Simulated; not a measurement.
# TiI3: one candidate structure

Aim: relax TiI3 from this start, Cu3Au (L1_2) type (Pm-3m, No. 221), and see where it ends.

Program: an electronic-structure code. Level of theory: DFT PBE, scalar-relativistic, plane waves, PAW. These are calculated values, not measurements.

## Step 1: The system as given

Symmetry: Pm-3m, No. 221, cubic system. The conventional cell has a = 5.349 Å, b = 5.349 Å, c = 5.349 Å, α = 90.00°, β = 90.00°, γ = 90.00°. Around Ti (site symmetry m-3m) lie 12 I at 3.78 Å. Around I (site symmetry 4/mmm) lie 4 Ti at 3.78 Å and 8 I at 3.78 Å.

Coordinates:

```
CELL_PARAMETERS angstrom
5.34874 0.00000 0.00000
0.00000 5.34874 0.00000
0.00000 0.00000 5.34874
ATOMIC_POSITIONS crystal
Ti 0.00000 0.00000 0.00000
I 0.00000 0.50000 0.50000
I 0.50000 0.00000 0.50000
I 0.50000 0.50000 0.00000
```

## Step 2: A first look at the start

input.yaml

```yaml
crystal:
  lattice:
    - [5.3487429155, 0.0, 0.0]
    - [0.0, 5.3487429155, 0.0]
    - [0.0, 0.0, 5.3487429155]
  atoms:
    - { symbol: Ti, position: [0.0, 0.0, 0.0], spin: 1.0 }
    - { symbol: I, position: [0.0, 0.5, 0.5] }
    - { symbol: I, position: [0.5, 0.0, 0.5] }
    - { symbol: I, position: [0.5, 0.5, 0.0] }
basis:
  ecutwfc: 420
kpoints:
  mp_grid: { grid: [4, 4, 4] }
hamiltonian:
  xc: pbe
scf:
  occupations: { method: gaussian, width: 0.1 }
  lower_state_search: "off"
output:
  forces: true
  stress: true
  eigenvalues: true
  populations: true
magnetization:
  spin_polarized: true
```

Run with:

```
> dft run input.yaml --threads 1 --pin off --max-ram 2560MiB --backend cpu --events-out ev --progress --plain --runs-dir out
```

The log of the run (excerpt; [...] marks lines left out):

```text
[...]
SCF converged after 30 iterations
Magnetization: 1.3845 μB (32.1922 up, 30.8078 down)
Absolute magnetization: 2.8993 μB (∫|ρ↑−ρ↓|, with the PAW one-centre terms)
Spin contamination: 0.5565 ħ² per cell (⟨S²⟩ above its minimum at these occupations)
Per-site moments (μB) at R_I (Å): [(2.014309588404549, 1.5601296093790915), (-0.24236403932528092, 1.5601296093790915), (-0.2423640393252814, 1.5601296093790915), (-0.242364039325282, 1.5601296093790915)]
Free energy (F): -25036.328643 eV
[...]
E sigma→0 (E₀):  -25036.312006 eV
Entropy (-TS):   -0.033274 eV (-8.319 meV/atom)
Fermi energy:    6.023945 eV
[...]
--- Forces (eV/Å), atoms counted from 1 ---
  atom   1  Ti    -0.00000000     0.00000000    -0.00000000
  atom   2  I      0.00000000    -0.00000000    -0.00000000
  atom   3  I      0.00000000    -0.00000000    -0.00000000
  atom   4  I      0.00000000     0.00000000     0.00000000
[...]
--- Stress (GPa, compression-positive) ---
       -2.714228      -0.000000       0.000000
        0.000000      -2.714228       0.000000
        0.000000       0.000000      -2.714228
  P = ⅓ Tr σ = -2.7142 GPa (-27.142 kbar)
--- Band table (eV; the first three rows and the last of 20) ---
[...]
--- Löwdin populations: 4 sites ---
  site symbol       q [e]    m [muB]
     0     Ti     11.0214     2.1717
     1      I     17.2706    -0.2676
     2      I     17.2706    -0.2676
     3      I     17.2706    -0.2676
  spilling = 0.002648 (of n_electrons = 63.000000)
```

Run time: 22 s. Hardware: 1 thread of Arm Neoverse V1, shared host; peak memory 0.43 GiB.

Site by site:

| atom | moment in the atom's sphere (μB) | Löwdin electrons |
| --- | --- | --- |
| Ti1 | 2.01 | 11.02 |
| I2 | -0.24 | 17.27 |
| I3 | -0.24 | 17.27 |
| I4 | -0.24 | 17.27 |

The Löwdin counts miss 0.17 of the 63 electrons, which the atomic orbitals do not span, so they are no charges.

The probe gives pressure -2.7 GPa, largest force 0.00 eV/Å, gap on this mesh none (metal). The gap decides the next run's mesh: 10×10×10 points.

## Step 3: Full relaxation

input.yaml

```yaml
crystal:
  lattice:
    - [5.3487429155, 0.0, 0.0]
    - [0.0, 5.3487429155, 0.0]
    - [0.0, 0.0, 5.3487429155]
  atoms:
    - { symbol: Ti, position: [0.0, 0.0, 0.0], spin: 2.22 }
    - { symbol: I, position: [0.0, 0.5, 0.5], spin: -0.27 }
    - { symbol: I, position: [0.5, 0.0, 0.5], spin: -0.27 }
    - { symbol: I, position: [0.5, 0.5, 0.0], spin: -0.27 }
basis:
  ecutwfc: 420
kpoints:
  mp_grid: { grid: [10, 10, 10] }
hamiltonian:
  xc: pbe
scf:
  occupations: { method: gaussian, width: 0.1 }
output:
  forces: true
  stress: true
  eigenvalues: true
  populations: true
magnetization:
  spin_polarized: true
relax:
  adjacent_minimum: "off"
  f_tol: 0.01
  max_steps: 80
  cell: { stress_tol: 0.05 }
```

Run with:

```
> dft run input.yaml --threads 1 --pin off --max-ram 2560MiB --backend cpu --events-out ev --progress --plain --runs-dir out
```

The log of the run:

```text
Warning: where an SCF of this run starts from atoms to list the orders of its open shells, Ti (site 0, from 0) starts with 2.00 μB on its 3d shell, in the place of the 2.22 μB that the deck gives it: its open shells can hold no more by Hund's first rule. To start from spheres of the given moment, type scf.initial_density.shell_occupations: []
Warning: RAYON_NUM_THREADS=1 ignored (pool sized by the plan → 1); use --threads N
Engine: dft, aarch64-unknown-linux-gnu
Pseudopotentials: kind: paw
Pseudopotential: Ti, paw, valence charge 12, recommended cutoff 420 eV (normal), Ti.paw
Pseudopotential: I, paw, valence charge 17, recommended cutoff 420 eV (normal), I.paw
Functional definition: PBE
  parameter kappa = 0.804
  parameter beta = 0.06672455060314922
  exchange = pbe_x(kappa = kappa, mu = beta*pi^2/3)
  correlation = pbe_c(beta = beta)
Crystal: 4 atoms, lattice volume = 153.022 Å³
Basis set: ecut = 420 eV, 2945 PW (Γ), exchange–correlation on 72×72×72 points (8 copies of the dense FFT grid, shifted against one another)
Bands: 40, of which v1, the nominal top of the filled ones, is band 32 counted from 1 (31 counted from 0)
Symmetry: 48 space group operations
Space group: Pm-3m (ITA 221), of the structure as read, at distance tolerance 5.3e-5 Å
Magnetic group: BNS 221.92 (UNI 1594), of the structure as read, at distance tolerance 5.3e-5 Å
k-points: 56 of 1000
Non-local potential: Ti, projectors of the file, l = 0: 3, l = 1: 2, l = 2: 3, l = 3: 1
Non-local potential: I, projectors of the file, l = 0: 2, l = 1: 2, l = 2: 2, l = 3: 2
PAW form: soft (Blöchl's): semilocal exchange-correlation on the pseudo side does not see the compensation charge
PAW one-centre angular grid: Ti, 590 points (default); XC on 64 Gauss nodes
PAW one-centre angular grid: I, 590 points (default); XC on 64 Gauss nodes
Initial density: superposition of atomic densities (chi_scale 0.1, normalization cell, long waves kept (reshape's long-wave potential 0.01 eV rms))
Starting moments: Σ|m| = 3.03 μB on 4 of 4 sites
Initial wavefunctions: pseudopotential atomic-orbital guess
Functional: x = pbe(κ = 0.804, μ = 0.2195149727645171), c = pbe(β = 0.06672455060314922)
SCF iter   1: F=—  HF=-25036.200173 eV  |F-HF|=—  |Δ(HF+E_count)|=         —  Δρ=3.80e-2 (↑3.80e-2 ↓1.44e-2)  dr2=6.74e0  dr2_m=2.48e-1  M=1.758 μB ∫|m|=3.348 μB  β_m=0.30  ethr=3.10e-3  ⟨swp⟩=7.6  Hψ=18371  notcnv=0
Mixer restart at iter 1: flushing history
preconditioner: auto → Kerker (q_TF=auto, 2.353 Å⁻¹)  [metal: Δε(μ)=0.003 eV  Ē_g=6.282 eV  σ=0.100 eV  W_gap=0.02  n_scr=32 (ndim 8)  ℏωp=15.0 eV  f_vac=0.002  D(μ)=11.99/eV (n_scr^D=146)]
spin=Collinear: Kerker preconditioning applied to the charge; magnetization (m = ρ↑ − ρ↓) channel mixes plain (no charge-response kernel on spin).
SCF iter   2: F=—  HF=-25036.351955 eV  |F-HF|=—  |Δ(HF+E_count)|=   1.52e-1  Δρ=2.01e-2 (↑2.01e-2 ↓9.57e-3)  dr2=2.49e0  dr2_m=6.07e-2  M=1.674 μB ∫|m|=3.335 μB  β_m=0.47  ethr=3.10e-3  ⟨swp⟩=3.0  Hψ=8396  notcnv=0  defer=171
SCF iter   3: F=—  HF=-25036.108720 eV  |F-HF|=—  |Δ(HF+E_count)|=   2.43e-1  Δρ=7.75e-3 (↑7.75e-3 ↓4.01e-3)  dr2=9.77e-2  dr2_m=2.35e-2  M=1.453 μB ∫|m|=3.266 μB  β_m=0.74  ethr=3.10e-3  ⟨swp⟩=3.0  Hψ=6638  notcnv=0  defer=172
SCF iter   4: F=—  HF=-25036.248206 eV  |F-HF|=—  |Δ(HF+E_count)|=         —  Δρ=1.13e-2 (↑1.13e-2 ↓2.03e-3)  dr2=3.63e-1  dr2_m=4.42e-2  M=1.133 μB ∫|m|=2.985 μB  β_m=0.74  ethr=1.55e-4  ⟨swp⟩=2.0  Hψ=8782  notcnv=0  defer=181
Mixer restart at iter 4: flushing history
SCF iter   5: F=—  HF=-25036.320518 eV  |F-HF|=—  |Δ(HF+E_count)|=   7.23e-2  Δρ=5.13e-3 (↑5.13e-3 ↓1.73e-3)  dr2=7.21e-2  dr2_m=8.16e-3  M=1.139 μB ∫|m|=3.049 μB  β_m=0.80  ethr=1.55e-4  ⟨swp⟩=3.0  Hψ=9193  notcnv=0  defer=181
SCF iter   6: F=—  HF=-25036.311858 eV  |F-HF|=—  |Δ(HF+E_count)|=   8.66e-3  Δρ=2.73e-3 (↑2.73e-3 ↓9.04e-4)  dr2=1.43e-2  dr2_m=2.68e-3  M=1.139 μB ∫|m|=3.085 μB  β_m=0.90  ethr=1.14e-4  ⟨swp⟩=2.0  Hψ=8251  notcnv=0  defer=179
SCF iter   7: F=—  HF=-25036.320859 eV  |F-HF|=—  |Δ(HF+E_count)|=   9.00e-3  Δρ=2.42e-3 (↑2.42e-3 ↓3.52e-4)  dr2=1.82e-2  dr2_m=1.72e-3  M=1.150 μB ∫|m|=3.192 μB  β_m=0.95  ethr=2.27e-5  ⟨swp⟩=2.0  Hψ=6580  notcnv=0  defer=207
SCF iter   8: F=—  HF=-25036.322132 eV  |F-HF|=—  |Δ(HF+E_count)|=   1.27e-3  Δρ=8.91e-4 (↑8.91e-4 ↓1.77e-4)  dr2=2.23e-3  dr2_m=2.74e-4  M=1.123 μB ∫|m|=3.149 μB  β_m=0.97  ethr=2.27e-5  ⟨swp⟩=2.1  Hψ=7190  notcnv=0  defer=206
SCF iter   9: F=—  HF=-25036.322529 eV  |F-HF|=—  |Δ(HF+E_count)|=   3.97e-4  Δρ=3.77e-4 (↑3.77e-4 ↓9.52e-5)  dr2=4.83e-4  dr2_m=4.73e-5  M=1.120 μB ∫|m|=3.158 μB  β_m=0.99  ethr=3.54e-6  ⟨swp⟩=1.1  Hψ=4979  notcnv=0  defer=206
SCF iter  10: F=—  HF=-25036.322549 eV  |F-HF|=—  |Δ(HF+E_count)|=   2.00e-5  Δρ=7.96e-5 (↑7.96e-5 ↓3.50e-5)  dr2=2.79e-5  dr2_m=2.12e-6  M=1.118 μB ∫|m|=3.167 μB  β_m=0.95  ethr=7.66e-7  ⟨swp⟩=1.8  Hψ=5456  notcnv=0  defer=206
SCF iter  11: F=—  HF=-25036.322572 eV  |F-HF|=—  |Δ(HF+E_count)|=   2.33e-5  Δρ=3.10e-5 (↑3.10e-5 ↓1.75e-5)  dr2=4.43e-6  dr2_m=3.78e-7  M=1.117 μB ∫|m|=3.170 μB  β_m=0.98  ethr=4.43e-8  ⟨swp⟩=2.9  Hψ=8000  notcnv=0  defer=206
SCF iter  12: F=—  HF=-25036.322573 eV  |F-HF|=—  |Δ(HF+E_count)|=   3.20e-7  Δρ=1.06e-5 (↑1.06e-5 ↓3.27e-6)  dr2=5.78e-8  dr2_m=5.03e-8  M=1.116 μB ∫|m|=3.172 μB  β_m=0.99  ethr=7.03e-9  ⟨swp⟩=2.0  Hψ=5539  notcnv=0  defer=206
SCF iter  13: F=—  HF=-25036.322573 eV  |F-HF|=—  |Δ(HF+E_count)|=   8.39e-8  Δρ=2.16e-6 (↑2.16e-6 ↓6.78e-7)  dr2=1.21e-8  dr2_m=1.75e-9  M=1.116 μB ∫|m|=3.172 μB  β_m=0.99  ethr=9.17e-11  ⟨swp⟩=2.2  Hψ=7497  notcnv=0  defer=206
SCF iter  14: F=-25036.322573 eV  HF=-25036.322573 eV  |F-HF|=1.68e-8  |Δ(HF+E_count)|=   3.55e-9  Δρ=2.02e-6 (↑2.02e-6 ↓2.82e-7)  dr2=1.89e-8  dr2_m=1.21e-9  M=1.116 μB ∫|m|=3.172 μB  ethr=1.91e-11  ⟨swp⟩=9.1  Hψ=18686  notcnv=0
SCF 1 converged in 14 iterations: F = -25036.322573 eV  dr2 = 1.89e-8
relax step   1: F+E_penalty+E_count = -25036.32257288 eV  Δ(F+E_penalty+E_count) = +0.000e0 eV  max|allowed force component| = 1.806e-28 eV/Å  Δτ_max = 0.0000 Å  P = -2.556 GPa  Ω = 153.022 Å³  (14 SCF iters, dr2 threshold 1.00e-7 eV, accepted)
[... 20 lines left out ...]
relax step   2: F+E_penalty+E_count = -25036.46699265 eV  Δ(F+E_penalty+E_count) = -1.444e-1 eV  max|allowed force component| = 7.322e-30 eV/Å  Δτ_max = 0.0000 Å  P = -1.546 GPa  Ω = 142.039 Å³  energy of the carried Pulay correction = +1.252e-3 eV  (11 SCF iters, dr2 threshold 4.00e-7 eV, accepted)
[... 21 lines left out ...]
relax step   3: F+E_penalty+E_count = -25036.51404997 eV  Δ(F+E_penalty+E_count) = -4.706e-2 eV  max|allowed force component| = 3.655e-29 eV/Å  Δτ_max = 0.0000 Å  P = +0.780 GPa  Ω = 128.007 Å³  energy of the carried Pulay correction = +2.994e-3 eV  (13 SCF iters, dr2 threshold 4.00e-7 eV, accepted)
[... 20 lines left out ...]
relax step   4: F+E_penalty+E_count = -25036.52198636 eV  Δ(F+E_penalty+E_count) = -7.936e-3 eV  max|allowed force component| = 9.217e-29 eV/Å  Δτ_max = 0.0000 Å  P = -0.127 GPa  Ω = 132.392 Å³  energy of the carried Pulay correction = +2.431e-3 eV  (12 SCF iters, dr2 threshold 4.00e-7 eV, accepted)
[... 13 lines left out ...]
relax step   5: F+E_penalty+E_count = -25036.52233565 eV  Δ(F+E_penalty+E_count) = -3.493e-4 eV  max|allowed force component| = 1.177e-29 eV/Å  Δτ_max = 0.0000 Å  P = -0.005 GPa  Ω = 131.746 Å³  energy of the carried Pulay correction = +2.513e-3 eV  (8 SCF iters, dr2 threshold 4.03e-8 eV, accepted)
[... 15 lines left out ...]
relax step   6: F+E_penalty+E_count = -25036.51975794 eV  Δ(F+E_penalty+E_count) = +2.578e-3 eV  max|allowed force component| = 5.785e-30 eV/Å  Δτ_max = 0.0000 Å  P = -0.008 GPa  Ω = 131.746 Å³  stress off target by 8.41e-3 GPa  SCF on the basis re-selected at this cell (its energy is not comparable with the rows above)  (10 SCF iters)
basis re-selected at this cell: Δ(F+E_penalty+E_count) = +2.578e-3 eV, ΔP = -0.003 GPa vs the last step (what re-selecting the basis moved, of the pressure what is left beyond the Pulay correction that the steps carried, after the strain that the cell walked since its last selection, with what the two solves' SCF thresholds leave and, on support functions, any second-order correction that the steps lacked; it is no measure of the basis error at this ecutwfc). This SCF's stress stands 8.41e-3 GPa from its target on what of the cell is left free (relax.cell.stress_tol is 5.00e-2 GPa) and its largest allowed force component is 5.78e-30 eV/Å (relax.f_tol is 1.00e-2 eV/Å): within both
SCF converged after 10 iterations
Magnetization: 1.4250 μB (32.2125 up, 30.7875 down)
Absolute magnetization: 2.7648 μB (∫|ρ↑−ρ↓|, with the PAW one-centre terms)
Spin contamination: 0.4292 ħ² per cell (⟨S²⟩ above its minimum at these occupations)
Per-site moments (μB) at R_I (Å): [(1.9302667658321835, 1.4841856902987858), (-0.2130825471008386, 1.4841856902987858), (-0.2130825471008371, 1.4841856902987858), (-0.21308254710083865, 1.4841856902987858)]
Free energy (F): -25036.519758 eV
Harris-Foulkes:  -25036.519758 eV  (|F-HF|=7.28e-12)
Internal energy: -25036.486061 eV  (E = F + TS)
E sigma→0 (E₀):  -25036.502909 eV
Entropy (-TS):   -0.033697 eV (-8.424 meV/atom)
Fermi energy:    8.084424 eV
--- Per-component energies (eV) ---
  E_band       = -1269.304390
  E_kinetic    = 834.726591
  E_local      = -6357.488266  (includes V_loc(G=0)·N_el)
  E_nonlocal   = -260.564576
  E_hartree    = 3217.383717
  E_xc         = -478.630788
  E_vxc        = -503.572186  (∫ρ·V_xc dr)
  E_paw        = -15494.997985  (= ΣΔE_a)
  E_vpaw       = -1417.173501  (= ΣTr[D̂ρ^β])
  E_aug_tail   = 0.000109  (compensation charges beyond the density's cutoff)
  E_ewald      = -6496.914863
  E_smearing   = -0.033697  (= −TS)
  E_closure    = -0.000000  (closes the sum)
  Σ components = -25036.519758   (vs F -25036.519758, Δ=0.00e0)
--- Forces (eV/Å), atoms counted from 1 ---
  atom   1  Ti     0.00000000     0.00000000     0.00000000
  atom   2  I      0.00000000    -0.00000000     0.00000000
  atom   3  I      0.00000000     0.00000000    -0.00000000
  atom   4  I      0.00000000     0.00000000    -0.00000000
  max |Σ_I F_I| component: 2.24e-30 eV/Å
--- Stress (GPa, compression-positive) ---
       -0.008414      -0.000000      -0.000000
       -0.000000      -0.008414       0.000000
       -0.000000       0.000000      -0.008414
  P = ⅓ Tr σ = -0.0084 GPa (-0.084 kbar)
--- Band table (eV; the first three rows and the last of 112) ---
  k-point 0 ↑: bands = ["-50.2717", "-36.7461", "-36.7461", "-36.7445", "-36.7445", "-36.7445", "-36.7413", "-36.6971", "-36.6971", "-36.6971", "-36.6875", "-36.6875", "-36.6875", "-36.6769", "-36.6726", "-36.6726", "-26.5447", "-26.5447", "-26.5447", "-5.4011", "-3.5236", "-3.5236", "3.9226", "3.9226", "3.9226", "6.5814", "6.5814", "6.5814", "7.4263", "7.4263", "7.9369", "7.9959", "7.9959", "7.9959", "8.0998", "8.0998", "8.0998", "13.4240", "13.4240", "13.4776"]
[... 3 lines left out ...]
--- Relaxed structure (5 steps of the walk, 5 accepted, 1 SCFs on fresh bases) ---
  F+E_penalty+E_count = -25036.51975794 eV   max|allowed force component| = 5.785e-30 eV/Å   (the final SCF, on the basis selected at the relaxed cell)
  cell:  # Å, volume = 131.7461 Å³
    - [5.088377048001496, 1.7012381175420585e-33, 2.8888949165808534e-34]
    - [-2.4074124304840445e-33, 5.088377048001496, -7.703719777548943e-34]
    - [-4.81482486096809e-34, -7.703719777548943e-34, 5.088377048001496]
  atoms:
    - { symbol: Ti, position: [-3.1206197633812048e-34, -2.700536333680819e-35, 1.80035755582144e-35] }
    - { symbol: I, position: [2.1604290669130402e-34, 0.5, 0.5] }
    - { symbol: I, position: [0.5, 3.3006555189670267e-35, 0.5] }
    - { symbol: I, position: [0.5, 0.5, 3.000595926353329e-35] }
--- Löwdin populations: 4 sites ---
  site symbol       q [e]    m [muB]
     0     Ti     11.1201     2.1337
     1      I     17.2219    -0.2438
     2      I     17.2219    -0.2438
     3      I     17.2219    -0.2438
  spilling = 0.003398 (of n_electrons = 63.000000)
```

It took 6.7 min on 1 thread of Arm Neoverse V1, shared host; peak memory 0.75 GiB.

The steps of the relaxation:

| step | energy from step 1 (eV/cell) | largest force component (eV/Å) | pressure (GPa) | volume (Å³) |
| --- | --- | --- | --- | --- |
| 1 | 0.0000 | 0.0000 | -2.56 | 153.02 |
| 2 | -0.1444 | 0.0000 | -1.55 | 142.04 |
| 3 | -0.1915 | 0.0000 | 0.78 | 128.01 |
| 4 | -0.1994 | 0.0000 | -0.13 | 132.39 |
| 5 | -0.1998 | 0.0000 | -0.01 | 131.75 |
| 6 | -0.1972 | 0.0000 | -0.01 | 131.75 |

Step 1 is the start. Step 6 repeats the geometry before it on a plane-wave basis chosen anew for that cell, so its energy need not be comparable with the rows above.

|  | before | after | change |
| --- | --- | --- | --- |
| a (Å) | 5.349 | 5.088 | -4.9 % |
| b (Å) | 5.349 | 5.088 | -4.9 % |
| c (Å) | 5.349 | 5.088 | -4.9 % |
| volume (Å³/atom) | 38.26 | 32.94 | -13.9 % |
| shortest distance (Å) | 3.782 | 3.598 | -4.9 % |
| space group (0.01 Å) | Pm-3m | Pm-3m | same |

The run keeps the 48 symmetry operations of the start, so it could not have lowered the symmetry.

Per atom:

```
atom  moment in the atom's sphere (μB)  Löwdin electrons
 Ti1                              1.93             11.12
  I2                             -0.21             17.22
  I3                             -0.21             17.22
  I4                             -0.21             17.22
```

The Löwdin counts miss 0.21 of the 63 electrons, which the atomic orbitals do not span, so they are no charges.

[end of part 1 of 4]
